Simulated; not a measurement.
# Ni3Pt: one candidate of a structure search

Where does this trial cell of Ni3Pt go when cell and atoms are let free?

Method: DFT PBE, scalar-relativistic, plane waves, PAW.

### 1 The starting structure

It takes space group P-6m2 (No. 187, hexagonal). The conventional cell has a = 2.535 Å, b = 2.535 Å, c = 8.307 Å, α = 90.00°, β = 90.00°, γ = 120.00°. Around Ni (site symmetry -6m2) lie 12 Ni at 2.54 Å. Around Ni (site symmetry 3m) lie 9 Ni at 2.54 Å and 3 Pt at 2.54 Å. Pt (site symmetry -6m2) has 6 Pt at 2.54 Å and 6 Ni at 2.54 Å as nearest neighbours.

Structure file:

```
CELL_PARAMETERS angstrom
2.53540 0.00000 0.00000
-1.26770 2.19572 0.00000
0.00000 0.00000 8.30694
ATOMIC_POSITIONS crystal
Ni 0.33333 0.66667 0.50000
Ni 0.66667 0.33333 0.25000
Ni 0.66667 0.33333 0.75000
Pt 0.33333 0.66667 0.00000
```


### 2 Probe: one point on a coarse mesh

Input file input.yaml:

```yaml
crystal:
  lattice:
    - [2.53540089, 0.0, 0.0]
    - [-1.26770044, 2.19572158, 0.0]
    - [0.0, 0.0, 8.30694255]
  atoms:
    - { symbol: Ni, position: [0.33333333, 0.66666667, 0.5], spin: 2.0 }
    - { symbol: Ni, position: [0.66666667, 0.33333333, 0.25], spin: -2.0 }
    - { symbol: Ni, position: [0.66666667, 0.33333333, 0.75], spin: -2.0 }
    - { symbol: Pt, position: [0.33333333, 0.66666667, 0.0] }
basis:
  ecutwfc: 420
kpoints:
  mp_grid: { grid: [6, 6, 2] }
hamiltonian:
  xc: pbe
scf:
  occupations: { method: gaussian, width: 0.1 }
  lower_state_search: "off"
output:
  forces: true
  stress: true
  eigenvalues: true
  populations: true
magnetization:
  spin_polarized: true
```

Command:

```bash
$ dft run input.yaml --threads 4 --pin off --max-ram 8192MiB --backend cpu --events-out ev --progress --plain --runs-dir out
```

The program printed, shortened:

```text
Warning: RAYON_NUM_THREADS=4 ignored (pool sized by the plan → 4); use --threads N
[...]
Pseudopotentials: kind: paw
Pseudopotential: Ni, paw, valence charge 18, recommended cutoff 420 eV (normal), Ni.paw
Pseudopotential: Pt, paw, valence charge 18, recommended cutoff 420 eV (normal), Pt.paw
Functional definition: PBE
[...]
Crystal: 4 atoms, lattice volume = 46.245 Å³
Basis set: ecut = 420 eV, 909 PW (Γ), exchange–correlation on 36×36×120 points (8 copies of the dense FFT grid, shifted against one another)
Bands: 47, of which v1, the nominal top of the filled ones, is band 36 counted from 1 (35 counted from 0)
Symmetry: 12 space group operations
Space group: P-6m2 (ITA 187), of the structure as read, at distance tolerance 3.6e-5 Å
[...]
Fermi energy:    20.744243 eV
[...]
--- Forces (eV/Å), atoms counted from 1 ---
  atom   1  Ni     0.00000000     0.00000000     0.00000000
  atom   2  Ni     0.00000000    -0.00000000     1.60054021
  atom   3  Ni     0.00000000    -0.00000000    -1.60054021
  atom   4  Pt     0.00000000     0.00000000     0.00000000
[...]
--- Stress (GPa, compression-positive) ---
       26.805500       0.000000       0.000000
        0.000000      26.805500       0.000000
        0.000000       0.000000      14.695522
  P = ⅓ Tr σ = 22.7688 GPa (227.688 kbar)
--- Band table (eV; the first three rows and the last of 28) ---
[...]
--- Löwdin populations: 4 sites ---
  site symbol       q [e]    m [muB]
     0     Ni     17.7728    -0.7116
     1     Ni     17.7254    -0.7715
     2     Ni     17.7254    -0.7715
     3     Pt     17.9639    -0.3142
  spilling = 0.011284 (of n_electrons = 72.000000)
```

It took 4 s on 4 threads of Arm Neoverse V2, shared host; peak memory 0.36 GiB.

Site by site:

| atom | moment in the atom's sphere (μB) | Löwdin electrons |
| --- | --- | --- |
| Ni1 | -0.71 | 17.77 |
| Ni2 | -0.79 | 17.73 |
| Ni3 | -0.79 | 17.73 |
| Pt4 | -0.28 | 17.96 |

The Löwdin counts miss 0.81 of the 72 electrons, which the atomic orbitals do not span, so they are no charges.

Read-out: pressure 22.8 GPa, largest force 1.60 eV/Å, gap on this mesh none (metal). A cheap, loose relaxation comes first.

### 3 A loose first relaxation

input.yaml, as its differences from that of step 2:

```diff
@@ -26 +26,6 @@
   spin_polarized: true
+relax:
+  adjacent_minimum: "off"
+  f_tol: 0.04
+  max_steps: 70
+  cell: { stress_tol: 0.4 }
```

Command:

```bash
$ dft run input.yaml --threads 4 --pin off --max-ram 8192MiB --backend cpu --events-out ev --progress --plain --runs-dir out
```

The program printed:

```text
Warning: RAYON_NUM_THREADS=4 ignored (pool sized by the plan → 4); use --threads N
Engine: dft, aarch64-unknown-linux-gnu
[... 4 set-up lines as earlier in the session ...]
  parameter kappa = 0.804
  parameter beta = 0.06672455060314922
  exchange = pbe_x(kappa = kappa, mu = beta*pi^2/3)
  correlation = pbe_c(beta = beta)
Crystal: 4 atoms, lattice volume = 46.245 Å³
Basis set: ecut = 420 eV, 909 PW (Γ), exchange–correlation on 36×36×120 points (8 copies of the dense FFT grid, shifted against one another)
Bands: 47, of which v1, the nominal top of the filled ones, is band 36 counted from 1 (35 counted from 0)
[... 2 set-up lines as earlier in the session ...]
Magnetic group: BNS 187.209 (UNI 1439), of the structure as read, at distance tolerance 3.6e-5 Å
k-points: 14 of 72 (time reversal used)
Non-local potential: Ni, projectors of the file, l = 0: 3, l = 1: 2, l = 2: 3, l = 3: 1
Non-local potential: Pt, projectors of the file, l = 0: 3, l = 1: 2, l = 2: 2, l = 3: 1
PAW form: soft (Blöchl's): semilocal exchange-correlation on the pseudo side does not see the compensation charge
PAW one-centre angular grid: Ni, 590 points (default); XC on 64 Gauss nodes
PAW one-centre angular grid: Pt, 590 points (default); XC on 64 Gauss nodes
Initial density: superposition of atomic densities (chi_scale 0.1, normalization cell)
Starting moments: Σ|m| = 6 μB on 3 of 4 sites
Initial wavefunctions: pseudopotential atomic-orbital guess
Functional: x = pbe(κ = 0.804, μ = 0.2195149727645171), c = pbe(β = 0.06672455060314922)
SCF iter   1: F=—  HF=-30046.621811 eV  |F-HF|=—  |Δ(HF+E_count)|=         —  Δρ=2.56e-1 (↑2.56e-1 ↓2.22e-1)  dr2=1.27e2  dr2_m=1.44e1  M=-0.728 μB ∫|m|=1.441 μB  β_m=0.30  ethr=3.10e-3  ⟨swp⟩=5.7  Hψ=4429  notcnv=0  defer=32
preconditioner: auto → Kerker (q_TF=auto, 2.937 Å⁻¹)  [metal: Δε(μ)=0.018 eV  Ē_g=11.726 eV  σ=0.100 eV  W_gap=0.10  n_scr=12 (ndim 8)  ℏωp=34.5 eV  f_vac=0.000  D(μ)=3.58/eV (n_scr^D=50)]
spin=Collinear: Kerker preconditioning applied to the charge; magnetization (m = ρ↑ − ρ↓) channel mixes plain (no charge-response kernel on spin).
SCF iter   2: F=—  HF=-30041.719425 eV  |F-HF|=—  |Δ(HF+E_count)|=    4.90e0  Δρ=1.26e-1 (↑1.20e-1 ↓1.26e-1)  dr2=5.68e0  dr2_m=4.03e0  M=-0.963 μB ∫|m|=3.539 μB  β_m=0.30  ethr=3.10e-3  ⟨swp⟩=3.0  Hψ=2764  notcnv=0  defer=134
SCF iter   3: F=—  HF=-30041.018166 eV  |F-HF|=—  |Δ(HF+E_count)|=   7.01e-1  Δρ=1.79e-1 (↑7.80e-2 ↓1.79e-1)  dr2=1.31e1  dr2_m=6.72e0  M=-2.278 μB ∫|m|=3.338 μB  β_m=0.30  ethr=3.10e-3  ⟨swp⟩=2.9  Hψ=2642  notcnv=0  defer=97
SCF iter   4: F=—  HF=-30040.768942 eV  |F-HF|=—  |Δ(HF+E_count)|=   2.49e-1  Δρ=1.58e-1 (↑1.58e-1 ↓8.59e-2)  dr2=3.17e0  dr2_m=6.06e0  M=-0.875 μB ∫|m|=3.372 μB  β_m=0.30  ethr=3.10e-3  ⟨swp⟩=2.0  Hψ=1736  notcnv=0  defer=105
SCF iter   5: F=—  HF=-30040.595308 eV  |F-HF|=—  |Δ(HF+E_count)|=   1.74e-1  Δρ=1.19e-1 (↑1.07e-1 ↓1.19e-1)  dr2=6.29e-1  dr2_m=5.38e0  M=-1.517 μB ∫|m|=3.428 μB  β_m=0.30  ethr=3.10e-3  ⟨swp⟩=2.1  Hψ=1552  notcnv=0  defer=100
SCF iter   6: F=—  HF=-30040.904464 eV  |F-HF|=—  |Δ(HF+E_count)|=   3.09e-1  Δρ=8.81e-2 (↑8.81e-2 ↓8.61e-2)  dr2=4.15e-2  dr2_m=3.20e0  M=-1.304 μB ∫|m|=3.207 μB  β_m=0.30  ethr=8.74e-4  ⟨swp⟩=2.1  Hψ=1567  notcnv=0  defer=100
SCF iter   7: F=—  HF=-30041.094679 eV  |F-HF|=—  |Δ(HF+E_count)|=   1.90e-1  Δρ=7.20e-2 (↑6.81e-2 ↓7.20e-2)  dr2=6.43e-2  dr2_m=2.07e0  M=-1.352 μB ∫|m|=3.026 μB  β_m=0.30  ethr=5.77e-5  ⟨swp⟩=2.0  Hψ=1893  notcnv=0  defer=100
Mixer restart at iter 7: flushing history
spin-set hold released at iteration 7 (the charge has settled, or the pull on large starting moments outlasts its swing): the magnetisation degrees of freedom join the quasi-Newton model from the next iteration; the mixer history was flushed
SCF iter   8: F=—  HF=-30041.221135 eV  |F-HF|=—  |Δ(HF+E_count)|=   1.26e-1  Δρ=6.53e-2 (↑6.53e-2 ↓4.67e-2)  dr2=1.71e-1  dr2_m=1.32e0  M=-1.129 μB ∫|m|=2.872 μB  β_m=0.65  ethr=5.77e-5  ⟨swp⟩=1.6  Hψ=1542  notcnv=0  defer=100
SCF iter   9: F=—  HF=-30042.170136 eV  |F-HF|=—  |Δ(HF+E_count)|=   9.49e-1  Δρ=1.39e-1 (↑7.70e-2 ↓1.39e-1)  dr2=1.65e1  dr2_m=1.56e0  M=-2.338 μB ∫|m|=2.763 μB  β_m=0.31  ethr=5.77e-5  ⟨swp⟩=3.0  Hψ=2987  notcnv=0  defer=96  recentre
SCF iter  10: F=—  HF=-30041.409348 eV  |F-HF|=—  |Δ(HF+E_count)|=   7.61e-1  Δρ=4.49e-2 (↑2.09e-2 ↓4.49e-2)  dr2=4.92e-1  dr2_m=4.51e-1  M=-1.483 μB ∫|m|=2.439 μB  β_m=0.34  ethr=5.77e-5  ⟨swp⟩=2.9  Hψ=2880  notcnv=0  defer=103
SCF iter  11: F=—  HF=-30041.467418 eV  |F-HF|=—  |Δ(HF+E_count)|=   5.81e-2  Δρ=3.66e-2 (↑1.66e-2 ↓3.66e-2)  dr2=6.52e-1  dr2_m=2.35e-1  M=-1.514 μB ∫|m|=2.105 μB  β_m=0.67  ethr=5.77e-5  ⟨swp⟩=2.0  Hψ=1823  notcnv=0  defer=99
SCF iter  12: F=—  HF=-30041.485488 eV  |F-HF|=—  |Δ(HF+E_count)|=   1.81e-2  Δρ=3.60e-2 (↑1.49e-2 ↓3.60e-2)  dr2=7.16e-1  dr2_m=2.04e-1  M=-1.594 μB ∫|m|=1.995 μB  β_m=0.84  ethr=5.77e-5  ⟨swp⟩=2.0  Hψ=1764  notcnv=0  defer=100
SCF iter  13: F=—  HF=-30041.498284 eV  |F-HF|=—  |Δ(HF+E_count)|=   1.28e-2  Δρ=2.63e-2 (↑2.63e-2 ↓2.39e-2)  dr2=1.68e-1  dr2_m=2.28e-1  M=-1.781 μB ∫|m|=1.949 μB  β_m=0.92  ethr=5.77e-5  ⟨swp⟩=2.0  Hψ=2147  notcnv=0  defer=96
SCF iter  14: F=—  HF=-30041.531598 eV  |F-HF|=—  |Δ(HF+E_count)|=   3.33e-2  Δρ=2.37e-2 (↑2.37e-2 ↓2.31e-2)  dr2=1.70e-1  dr2_m=1.87e-1  M=-2.011 μB ∫|m|=2.169 μB  β_m=0.38  ethr=5.77e-5  ⟨swp⟩=1.4  Hψ=1422  notcnv=0  defer=95
SCF iter  15: F=—  HF=-30041.552298 eV  |F-HF|=—  |Δ(HF+E_count)|=   2.07e-2  Δρ=2.65e-2 (↑1.37e-2 ↓2.65e-2)  dr2=2.27e-1  dr2_m=1.48e-1  M=-2.171 μB ∫|m|=2.364 μB  β_m=0.07  ethr=5.77e-5  ⟨swp⟩=2.0  Hψ=1982  notcnv=0  defer=95
SCF iter  16: F=—  HF=-30041.587046 eV  |F-HF|=—  |Δ(HF+E_count)|=   3.47e-2  Δρ=1.29e-2 (↑1.07e-2 ↓1.29e-2)  dr2=3.38e-3  dr2_m=5.73e-2  M=-2.318 μB ∫|m|=2.558 μB  β_m=0.47  ethr=5.77e-5  ⟨swp⟩=2.0  Hψ=1839  notcnv=0  defer=96
SCF iter  17: F=—  HF=-30041.594829 eV  |F-HF|=—  |Δ(HF+E_count)|=   7.78e-3  Δρ=2.89e-2 (↑2.89e-2 ↓2.16e-2)  dr2=1.31e0  dr2_m=8.96e-2  M=-2.548 μB ∫|m|=2.878 μB  β_m=0.47  ethr=4.69e-6  ⟨swp⟩=2.5  Hψ=2582  notcnv=0  defer=96
SCF iter  18: F=—  HF=-30041.587845 eV  |F-HF|=—  |Δ(HF+E_count)|=   6.98e-3  Δρ=2.07e-2 (↑2.04e-2 ↓2.07e-2)  dr2=9.06e-1  dr2_m=5.42e-2  M=-2.543 μB ∫|m|=2.871 μB  β_m=0.60  ethr=4.69e-6  ⟨swp⟩=2.1  Hψ=1774  notcnv=0  defer=94
SCF iter  19: F=—  HF=-30041.593312 eV  |F-HF|=—  |Δ(HF+E_count)|=   5.47e-3  Δρ=9.21e-3 (↑9.21e-3 ↓6.02e-3)  dr2=6.12e-3  dr2_m=2.31e-2  M=-2.483 μB ∫|m|=2.785 μB  β_m=0.40  ethr=4.69e-6  ⟨swp⟩=2.0  Hψ=2304  notcnv=0  defer=94
SCF iter  20: F=—  HF=-30041.596625 eV  |F-HF|=—  |Δ(HF+E_count)|=   3.31e-3  Δρ=6.67e-3 (↑4.35e-3 ↓6.67e-3)  dr2=1.32e-2  dr2_m=1.06e-2  M=-2.385 μB ∫|m|=2.642 μB  β_m=0.88  ethr=4.69e-6  ⟨swp⟩=2.1  Hψ=2073  notcnv=0  defer=94
SCF iter  21: F=—  HF=-30041.599757 eV  |F-HF|=—  |Δ(HF+E_count)|=   3.13e-3  Δρ=2.85e-3 (↑2.85e-3 ↓1.61e-3)  dr2=1.01e-2  dr2_m=3.90e-4  M=-2.458 μB ∫|m|=2.734 μB  β_m=0.81  ethr=4.69e-6  ⟨swp⟩=2.0  Hψ=2031  notcnv=0  defer=94
SCF iter  22: F=—  HF=-30041.599840 eV  |F-HF|=—  |Δ(HF+E_count)|=   8.24e-5  Δρ=2.36e-3 (↑2.36e-3 ↓1.08e-3)  dr2=7.97e-3  dr2_m=2.48e-4  M=-2.461 μB ∫|m|=2.737 μB  β_m=0.90  ethr=4.69e-6  ⟨swp⟩=1.0  Hψ=1322  notcnv=0  defer=94
SCF iter  23: F=—  HF=-30041.599942 eV  |F-HF|=—  |Δ(HF+E_count)|=   1.02e-4  Δρ=3.15e-3 (↑3.15e-3 ↓7.41e-4)  dr2=8.22e-3  dr2_m=6.23e-4  M=-2.458 μB ∫|m|=2.732 μB  β_m=0.64  ethr=4.69e-6  ⟨swp⟩=1.0  Hψ=1222  notcnv=0  defer=94
SCF iter  24: F=—  HF=-30041.599708 eV  |F-HF|=—  |Δ(HF+E_count)|=   2.34e-4  Δρ=4.86e-4 (↑4.86e-4 ↓9.79e-5)  dr2=1.49e-4  dr2_m=2.68e-5  M=-2.458 μB ∫|m|=2.733 μB  β_m=0.67  ethr=4.69e-6  ⟨swp⟩=1.0  Hψ=1244  notcnv=0  defer=94
SCF iter  25: F=—  HF=-30041.599717 eV  |F-HF|=—  |Δ(HF+E_count)|=   8.88e-6  Δρ=1.40e-4 (↑1.40e-4 ↓6.16e-5)  dr2=8.27e-6  dr2_m=2.67e-6  M=-2.459 μB ∫|m|=2.733 μB  β_m=0.77  ethr=2.07e-7  ⟨swp⟩=1.0  Hψ=1222  notcnv=0  defer=94
SCF iter  26: F=—  HF=-30041.599731 eV  |F-HF|=—  |Δ(HF+E_count)|=   1.38e-5  Δρ=6.32e-5 (↑6.32e-5 ↓1.73e-5)  dr2=9.98e-7  dr2_m=4.88e-7  M=-2.459 μB ∫|m|=2.732 μB  β_m=0.89  ethr=1.15e-8  ⟨swp⟩=1.5  Hψ=1459  notcnv=0  defer=94
SCF iter  27: F=—  HF=-30041.599732 eV  |F-HF|=—  |Δ(HF+E_count)|=   5.92e-7  Δρ=1.58e-4 (↑1.58e-4 ↓3.79e-5)  dr2=2.00e-5  dr2_m=1.55e-6  M=-2.459 μB ∫|m|=2.733 μB  β_m=0.85  ethr=1.39e-9  ⟨swp⟩=2.0  Hψ=1939  notcnv=0  defer=94  recentre
SCF iter  28: F=—  HF=-30041.599731 eV  |F-HF|=—  |Δ(HF+E_count)|=   4.73e-7  Δρ=5.04e-5 (↑5.04e-5 ↓1.54e-5)  dr2=2.43e-6  dr2_m=1.39e-7  M=-2.459 μB ∫|m|=2.733 μB  β_m=0.56  ethr=1.39e-9  ⟨swp⟩=2.0  Hψ=1951  notcnv=0  defer=94
SCF iter  29: F=-30041.599731 eV  HF=-30041.599731 eV  |F-HF|=9.11e-8  |Δ(HF+E_count)|=   8.12e-8  Δρ=1.00e-5 (↑1.00e-5 ↓3.13e-6)  dr2=9.61e-8  dr2_m=5.38e-9  M=-2.459 μB ∫|m|=2.733 μB  ethr=1.39e-10  ⟨swp⟩=10.0  Hψ=6365  notcnv=0
SCF 1 converged in 29 iterations: F = -30041.599731 eV  dr2 = 9.61e-8
relax step   1: F+E_penalty+E_count = -30041.59973106 eV  Δ(F+E_penalty+E_count) = +0.000e0 eV  max|allowed force component| = 1.601e0 eV/Å  Δτ_max = 0.0000 Å  P = +22.769 GPa  Ω = 46.245 Å³  (29 SCF iters, dr2 threshold 1.00e-7 eV, accepted)
[... 25 lines left out ...]
relax step   2: F+E_penalty+E_count = -30042.02041596 eV  Δ(F+E_penalty+E_count) = -4.207e-1 eV  max|allowed force component| = 3.900e-1 eV/Å  Δτ_max = 0.0777 Å  P = +1.221 GPa  Ω = 49.721 Å³  energy of the carried Pulay correction = -1.665e-3 eV  (15 SCF iters, dr2 threshold 4.00e-7 eV, accepted)
[... 19 lines left out ...]
relax step   3: F+E_penalty+E_count = -30042.03909121 eV  Δ(F+E_penalty+E_count) = -1.868e-2 eV  max|allowed force component| = 1.846e-1 eV/Å  Δτ_max = 0.0207 Å  P = -0.549 GPa  Ω = 50.054 Å³  energy of the carried Pulay correction = -1.819e-3 eV  (12 SCF iters, dr2 threshold 4.00e-7 eV, accepted)
[... 23 lines left out ...]
relax step   4: F+E_penalty+E_count = -30042.04719431 eV  Δ(F+E_penalty+E_count) = -8.103e-3 eV  max|allowed force component| = 2.570e-3 eV/Å  Δτ_max = 0.0214 Å  P = +0.723 GPa  Ω = 49.693 Å³  energy of the carried Pulay correction = -1.652e-3 eV  (14 SCF iters, dr2 threshold 4.00e-7 eV, accepted)
[... 14 lines left out ...]
relax step   5: F+E_penalty+E_count = -30042.04769677 eV  Δ(F+E_penalty+E_count) = -5.025e-4 eV  max|allowed force component| = 1.115e-3 eV/Å  Δτ_max = 0.0009 Å  P = -0.023 GPa  Ω = 49.862 Å³  energy of the carried Pulay correction = -1.730e-3 eV  (8 SCF iters, dr2 threshold 4.00e-7 eV, accepted)
[... 14 lines left out ...]
relax step   6: F+E_penalty+E_count = -30042.04942133 eV  Δ(F+E_penalty+E_count) = -1.725e-3 eV  max|allowed force component| = 8.453e-4 eV/Å  Δτ_max = 0.0000 Å  P = -0.003 GPa  Ω = 49.862 Å³  stress off target by 5.67e-3 GPa  SCF on the basis re-selected at this cell (its energy is not comparable with the rows above)  (8 SCF iters)
basis re-selected at this cell: Δ(F+E_penalty+E_count) = -1.725e-3 eV, ΔP = +0.020 GPa vs the last step (what re-selecting the basis moved, of the pressure what is left beyond the Pulay correction that the steps carried, after the strain that the cell walked since its last selection, with what the two solves' SCF thresholds leave and, on support functions, any second-order correction that the steps lacked; it is no measure of the basis error at this ecutwfc). This SCF's stress stands 5.67e-3 GPa from its target on what of the cell is left free (relax.cell.stress_tol is 4.00e-1 GPa) and its largest allowed force component is 8.45e-4 eV/Å (relax.f_tol is 4.00e-2 eV/Å): within both
SCF converged after 8 iterations
Magnetization: -2.4006 μB (34.7997 up, 37.2003 down)
Absolute magnetization: 2.7038 μB (∫|ρ↑−ρ↓|, with the PAW one-centre terms)
Spin contamination: 0.0299 ħ² per cell (⟨S²⟩ above its minimum at these occupations)
Per-site moments (μB) at R_I (Å): [(-0.7339788837273142, 1.019033236638703), (-0.7855613629659284, 1.019033236638703), (-0.7855613629659278, 1.0190332366387038), (-0.22943007578855837, 1.0894638080066161)]
Free energy (F): -30042.049421 eV
Harris-Foulkes:  -30042.049421 eV  (|F-HF|=9.39e-10)
Internal energy: -30042.014102 eV  (E = F + TS)
E sigma→0 (E₀):  -30042.031762 eV
Entropy (-TS):   -0.035319 eV (-8.830 meV/atom)
Fermi energy:    18.838189 eV
--- Per-component energies (eV) ---
  E_band       = -1023.486585
  E_kinetic    = 1482.943185
  E_local      = -12320.074170  (includes V_loc(G=0)·N_el)
  E_nonlocal   = 2111.653073
  E_hartree    = 5101.888092
  E_xc         = -515.046811
  E_vxc        = -629.342500  (∫ρ·V_xc dr)
  E_paw        = -14347.635551  (= ΣΔE_a)
  E_vpaw       = -1872.445277  (= ΣTr[D̂ρ^β])
  E_aug_tail   = 0.001727  (compensation charges beyond the density's cutoff)
  E_ewald      = -11555.743648
  E_smearing   = -0.035319  (= −TS)
  E_closure    = -0.000000  (closes the sum)
  Σ components = -30042.049421   (vs F -30042.049421, Δ=0.00e0)
--- Forces (eV/Å), atoms counted from 1 ---
  atom   1  Ni     0.00000000     0.00000000    -0.00000000
  atom   2  Ni     0.00000000    -0.00000000    -0.00084528
  atom   3  Ni     0.00000000    -0.00000000     0.00084528
  atom   4  Pt    -0.00000000     0.00000000    -0.00000000
  max |Σ_I F_I| component: 1.48e-16 eV/Å
--- Stress (GPa, compression-positive) ---
       -0.005667       0.000000       0.000000
        0.000000      -0.005667      -0.000000
        0.000000      -0.000000       0.002093
  P = ⅓ Tr σ = -0.0031 GPa (-0.031 kbar)
--- Band table (eV; the first three rows and the last of 28) ---
  k-point 0 ↑: bands = ["-83.8774", "-83.7730", "-83.7713", "-79.6901", "-44.3714", "-44.2268", "-44.2111", "-44.2111", "-44.1844", "-44.1150", "-44.1150", "-44.1125", "-44.1125", "-33.8223", "-33.6524", "-33.6524", "9.2250", "11.2203", "12.5219", "13.5830", "15.1513", "15.1513", "15.9021", "16.9497", "17.0862", "17.0862", "17.2268", "17.2268", "17.4833", "17.5576", "17.5576", "17.5873", "17.5873", "18.5713", "18.5713", "18.5952", "18.5952", "18.8983", "18.8983", "18.9428", "25.1730", "32.3697", "34.5301", "34.8288", "39.3254", "39.4944", "40.0032"]
[... 3 lines left out ...]
--- Relaxed structure (5 steps of the walk, 5 accepted, 1 SCFs on fresh bases) ---
  F+E_penalty+E_count = -30042.04942133 eV   max|allowed force component| = 8.453e-4 eV/Å   (the final SCF, on the basis selected at the relaxed cell)
  cell:  # Å, volume = 49.8623 Å³
    - [2.641124383046342, -3.0071257488595144e-9, 0.0]
    - [-1.3205621889189236, 2.287280811776198, 0.0]
    - [0.0, 0.0, 8.253995359892933]
  atoms:
    - { symbol: Ni, position: [0.3333333333333334, 0.6666666666666666, 0.5] }
    - { symbol: Ni, position: [0.6666666666666667, 0.3333333333333333, 0.2645250715690928] }
    - { symbol: Ni, position: [0.6666666666666667, 0.3333333333333333, 0.7354749284309076] }
    - { symbol: Pt, position: [0.3333333333333334, 0.6666666666666666, -1.0441407687217045e-19] }
--- Löwdin populations: 4 sites ---
  site symbol       q [e]    m [muB]
     0     Ni     17.7677    -0.7269
     1     Ni     17.7224    -0.7640
     2     Ni     17.7224    -0.7640
     3     Pt     18.0104    -0.2589
  spilling = 0.010793 (of n_electrons = 72.000000)
```

Wall time 15 s (4 threads of Arm Neoverse V2, shared host); peak memory 0.39 GiB.

The steps of the relaxation:

| step | energy from step 1 (eV/cell) | largest force component (eV/Å) | pressure (GPa) | volume (Å³) |
| --- | --- | --- | --- | --- |
| 1 | 0.0000 | 1.6005 | 22.77 | 46.25 |
| 2 | -0.4207 | 0.3900 | 1.22 | 49.72 |
| 3 | -0.4394 | 0.1846 | -0.55 | 50.05 |
| 4 | -0.4475 | 0.0026 | 0.72 | 49.69 |
| 5 | -0.4480 | 0.0011 | -0.02 | 49.86 |
| 6 | -0.4497 | 0.0008 | 0.00 | 49.86 |

Step 1 is the start. Step 6 repeats the geometry before it on a plane-wave basis chosen anew for that cell, so its energy need not be comparable with the rows above.

|  | before | after | change |
| --- | --- | --- | --- |
| a (Å) | 2.535 | 2.641 | +4.2 % |
| b (Å) | 2.535 | 2.641 | +4.2 % |
| c (Å) | 8.307 | 8.254 | -0.6 % |
| volume (Å³/atom) | 11.56 | 12.47 | +7.8 % |
| shortest distance (Å) | 2.535 | 2.470 | -2.6 % |
| space group (0.01 Å) | P-6m2 | P-6m2 | same |

Forces and stress were held to the start's 12 operations: a distortion of lower symmetry was not tested.

Site by site:

| atom | moment in the atom's sphere (μB) | Löwdin electrons |
| --- | --- | --- |
| Ni1 | -0.73 | 17.77 |
| Ni2 | -0.79 | 17.72 |
| Ni3 | -0.79 | 17.72 |
| Pt4 | -0.23 | 18.01 |

The Löwdin counts miss 0.78 of the 72 electrons, which the atomic orbitals do not span, so they are no charges.

(Part 1 of 2 ends here.)
